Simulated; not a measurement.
# SiH₅Br (built from SMILES [H][H].[SiH3]Br): a barrier at many levels of theory

How high is the barrier of this step (Si1–H7 formed, Br2–H6 formed, Si1–Br2 broken, H6–H7 broken), and how far do cheaper methods land from CCSD(T)?

Computed with an electronic-structure code, Gaussian basis. Level: single points in def2-TZVPP on PBE0-D4/def2-TZVP structures.

Levels: SPW92, PBE-D4, BLYP-D4, r2SCAN-D4, B97M-V, PBE0-D4, B3LYP-D4, r2SCAN0-D4, BHLYP-D4, CAM-B3LYP-D4, wB97X-V, wB97M-V, B2PLYP, PBE-QIDH, RPA on PBE, Hartree-Fock, MP2, CCSD, CCSD(T). The reference is CCSD(T) at the basis limit, from triple and quadruple zeta. Zero-point energies come from PBE0-D4 vibrations.

Cores are frozen in the correlated methods. Filled d shells of the heavier atoms are correlated. B3LYP uses VWN-RPA correlation. B2PLYP carries no dispersion term here.

80 further runs of the same task are left out: 80 set aside as unsound or not needed.

### Step 1. Start, saddle and end, as given

Charge 0, multiplicity 1. The folders r, ts and p hold the start, the saddle and the end; their coordinates stand in the first inputs.

```
   pair  r (Å)  ts (Å)  p (Å)
 Si1–H7  4.258   1.714  1.490
 Br2–H6  3.272   1.913  1.424
Si1–Br2  2.221   2.675  4.188
  H6–H7  0.747   0.888  2.138
```

### Step 2. SPW92/def2-TZVPP

r/in.yaml reads:

```yaml
crystal:
  periodic: [false, false, false]
  atoms:
    - {symbol: Si, position_ang: [-0.824921, -0.750937, -0.440295]}
    - {symbol: Br, position_ang: [0.896836, -0.092181, -1.678235]}
    - {symbol: H, position_ang: [-2.072900, -0.392785, -1.151601]}
    - {symbol: H, position_ang: [-0.751375, -0.057417, 0.865401]}
    - {symbol: H, position_ang: [-0.732587, -2.217191, -0.257935]}
    - {symbol: H, position_ang: [1.737360, 1.607901, 0.988280]}
    - {symbol: H, position_ang: [1.747586, 1.902609, 1.674384]}
basis:
  gaussian: {orbitals: def2-TZVPP}
hamiltonian: {xc: lda}
```

ts/in.yaml reads:

```yaml
crystal:
  periodic: [false, false, false]
  atoms:
    - {symbol: Si, position_ang: [-0.473669, -0.261687, 0.144836]}
    - {symbol: Br, position_ang: [1.346429, 0.114254, -1.778633]}
    - {symbol: H, position_ang: [-1.442960, 0.315556, -0.800281]}
    - {symbol: H, position_ang: [-1.061820, -0.046810, 1.505665]}
    - {symbol: H, position_ang: [-0.066243, -1.675881, 0.111600]}
    - {symbol: H, position_ang: [1.032616, 0.720527, 0.008198]}
    - {symbol: H, position_ang: [0.665648, 0.834039, 0.808615]}
basis:
  gaussian: {orbitals: def2-TZVPP}
hamiltonian: {xc: lda}
```

p/in.yaml reads:

```yaml
crystal:
  periodic: [false, false, false]
  atoms:
    - {symbol: Si, position_ang: [-0.779058, -0.251176, 0.633670]}
    - {symbol: Br, position_ang: [2.172142, 0.484745, -2.244551]}
    - {symbol: H, position_ang: [-1.608292, 0.240753, -0.493290]}
    - {symbol: H, position_ang: [-1.559398, -0.216114, 1.895177]}
    - {symbol: H, position_ang: [-0.315425, -1.632890, 0.358837]}
    - {symbol: H, position_ang: [1.681312, 0.738683, -0.932682]}
    - {symbol: H, position_ang: [0.408719, 0.636000, 0.782837]}
basis:
  gaussian: {orbitals: def2-TZVPP}
hamiltonian: {xc: lda}
```

The same command starts each run, in its folder.

Launch:

```sh
$ dft run in.yaml --threads 2 --pin off --events-out ev --progress --plain --max-ram 4352MiB
```

Further steps of the session: PBE-D4/def2-TZVPP; BLYP-D4/def2-TZVPP; r2SCAN-D4/def2-TZVPP; B97M-V/def2-TZVPP; PBE0-D4/def2-TZVPP; B3LYP-D4/def2-TZVPP; r2SCAN0-D4/def2-TZVPP; BHLYP-D4/def2-TZVPP; CAM-B3LYP-D4/def2-TZVPP; wB97X-V/def2-TZVPP; wB97M-V/def2-TZVPP; B2PLYP/def2-TZVPP; PBE-QIDH/def2-TZVPP; RPA on PBE/def2-TZVPP; CCSD(T)/def2-TZVPP; MP2/def2-QZVPP; Vibrations of the start structure; Vibrations of the end structure.

Q: Predict the outcome of this session. Wanted: barrier, CCSD(T)/CBS; reverse barrier, CCSD(T)/CBS; step energy, CCSD(T)/CBS; barrier with zero-point energy; step energy with zero-point energy; imaginary mode at the saddle; largest T1 diagnostic.

As calculated:

| quantity | value |
| --- | --- |
| barrier, CCSD(T)/CBS | 226.4 kJ/mol |
| reverse barrier, CCSD(T)/CBS | 157.1 kJ/mol |
| step energy, CCSD(T)/CBS | +69.3 kJ/mol |
| barrier with zero-point energy | 232.5 kJ/mol |
| step energy with zero-point energy | +72.7 kJ/mol |
| imaginary mode at the saddle | 795i cm⁻¹ |
| largest T1 diagnostic | 0.010 |

What this shows: The functionals run from wB97X-V, off by -0.4 kJ/mol, to SPW92, off by -64.8 kJ/mol, against CCSD(T)/CBS. By rung, the mean size of the error is: LDA 64.8, GGA 27.8, meta-GGA 15.4, hybrid 12.7, range-separated hybrid 3.0, double hybrid 4.0 kJ/mol. PBE-D4 gives a barrier 35.4 kJ/mol too low, outside chemical accuracy (1 kcal/mol, 4.2 kJ/mol). Every functional without exact exchange puts the forward barrier too low. The barrier rises with the share of exact exchange, from BLYP-D4 through B3LYP-D4 to BHLYP-D4 (-20.2, -11.0, +4.2 kJ/mol). Hartree-Fock, with no correlation, is off by +42.9 kJ/mol. Zero-point motion raises the barrier by 6.1 kJ/mol.

Timing: 136 of the runs behind this (inputs of 2 to 7 atoms) needed 0.1 to 30 s of wall time each (median 0.85 s), on 2 threads (processor not recorded). Of these: PBE-D4/def2-TZVPP (7 runs, 2 to 7 atoms), 0.1 to 0.7 s each; PBE0-D4/def2-TZVPP (7 runs, 2 to 7 atoms), 0.1 to 1 s each; CAM-B3LYP-D4/def2-TZVPP (7 runs, 2 to 7 atoms), 0.1 to 1.1 s each; wB97X-V/def2-TZVPP (7 runs, 2 to 7 atoms), 0.15 to 2.6 s each; CCSD(T)/def2-TZVPP (7 runs, 2 to 7 atoms), 0.1 to 11 s each; PBE0-D4/def2-TZVP (2 runs, 7 atoms), 14 to 21 s each. Each time covers all that its run computed. The program was a development build.
